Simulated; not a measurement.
# SnIrO3: what a guessed cell relaxes into, part 3 of 3

Where does this trial cell of SnIrO3 go when cell and atoms are let free?

DFT PBE, scalar-relativistic, plane waves, PAW. Earlier steps stand in the parts before.

## 6. A run with other settings

File input.yaml:

```yaml
crystal:
  lattice:
    - [2.848872976, 1.6447975796, 4.3857545948]
    - [-2.848872976, 1.6447975796, 4.3857545948]
    - [0.0, -3.2895951592, 4.3857545948]
  atoms:
    - { symbol: Sn, position: [0.75, 0.75, 0.75] }
    - { symbol: Sn, position: [0.25, 0.25, 0.25] }
    - { symbol: Ir, position: [0.5, 0.5, 0.5] }
    - { symbol: Ir, position: [0.0, 0.0, 0.0] }
    - { symbol: O, position: [0.8504139825, 0.25, 0.6495860175] }
    - { symbol: O, position: [0.6495860175, 0.8504139825, 0.25] }
    - { symbol: O, position: [0.25, 0.6495860175, 0.8504139825] }
    - { symbol: O, position: [0.1495860175, 0.75, 0.3504139825] }
    - { symbol: O, position: [0.3504139825, 0.1495860175, 0.75] }
    - { symbol: O, position: [0.75, 0.3504139825, 0.1495860175] }
basis:
  ecutwfc: 420
kpoints:
  mp_grid: { grid: [12, 12, 12] }
hamiltonian:
  xc: pbe
  hubbard: { sites: [{ species: Ir, l: d, u_eff: 3.0 }], double_counting: fll }
scf:
  occupations: { method: gaussian, width: 0.1 }
  mixing: { preconditioner: resta }
output:
  forces: true
  eigenvalues: true
  stress: true
total_charge: -1
```

Started as:

```bash
$ dft run input.yaml --threads 1 --pin off --max-ram 2560MiB --backend cpu --events-out ev --progress --plain --runs-dir out
```

What it wrote (excerpt; [...] marks lines left out):

```text
Warning: RAYON_NUM_THREADS=1 ignored (pool sized by the plan → 1); use --threads N
Sn: projections on atomic orbitals take those of the free atom [Kr] 4d10 5s2 5p2, of charge +0.00 (hamiltonian.pseudopotentials.projection_atoms); the dataset's partial waves leave at most 5.0e-6 of an orbital's norm unspanned inside its sphere
[...]
  atom   5  O      0.06659844     0.11535188     0.00000000
  atom   6  O     -0.13319688    -0.00000000    -0.00000000
  atom   7  O      0.06659844    -0.11535188     0.00000000
  atom   8  O     -0.06659844    -0.11535188    -0.00000000
[...]
--- Stress (GPa, compression-positive) ---
        3.181383       0.000000       0.000000
        0.000000       3.181383       0.000000
        0.000000       0.000000       1.499946
  P = ⅓ Tr σ = 2.6209 GPa (26.209 kbar)
--- Band table (eV; the first three rows and the last of 189) ---
[...]
Occupation matrices written to <dir>
```

Run time: 3.4 min. Hardware: 1 thread of Arm Neoverse N1, shared host; peak memory 1.9 GiB.

## 7. A look at that input

The run converged and reported no error, with warnings (filled band counts differ across k points). That alone doesn't make the input a sound one.

Look at the input: total_charge is -1. The net charge is not the one intended, so the run treats another number of electrons.

To undo it: delete total_charge (the default then holds).

| run | ending | energy change | pressure (GPa) | gap (eV) | force (eV/Å) | cycles | time |
| --- | --- | --- | --- | --- | --- | --- | --- |
| step 5 | converged | - | 0.0 | 0.00 | 0.00 | - | 18 min |
| altered | converged | not comparable | 2.6 | 0.00 | 0.13 | 9 | 3.4 min |

After a change of charge the difference of the totals has no physical meaning; the pressure goes from 0.0 to 2.6 GPa and the largest force goes from 0.00 to 0.13 eV/Å. The Hubbard U and double counting of the Hubbard term changed too.

## 8. Results

What follows sums up all 3 parts. Changes of volume or cell count from the first structure of part 1.

```
                                                                       quantity                                                                        value
                                         symmetry at the end (tolerance 0.05 Å)                                                   space group R-3c (No. 167)
                                                              conventional cell  a = 5.698 Å, b = 5.698 Å, c = 13.157 Å, α = 90.00°, β = 90.00°, γ = 120.00°
                                                                         volume                                                                12.33 Å³/atom
energy over the elements (uncorrected; H, N, O, F and Cl as molecules), grey Sn                                                                -0.72 eV/atom
                                                                gap on the mesh                                                                 none (metal)
```

The space group R-3c (No. 167) is kept, and the volume per atom grows by 8.3 % from the first guess. It lies below the elements, which doesn't yet make it stable: competing phases were not computed in this session. No finished test with a distortion of lower symmetry is shown, so the end may be a saddle point. The runs treat Ir without spin-orbit coupling. A spin-polarised run here lost its starting moments, which speaks against magnetism, though one start doesn't rule it out. Other magnetic orders were not searched.

In a charged cell the pressure and stress hold a term of the neutralising background, so they aren't those of the solid.
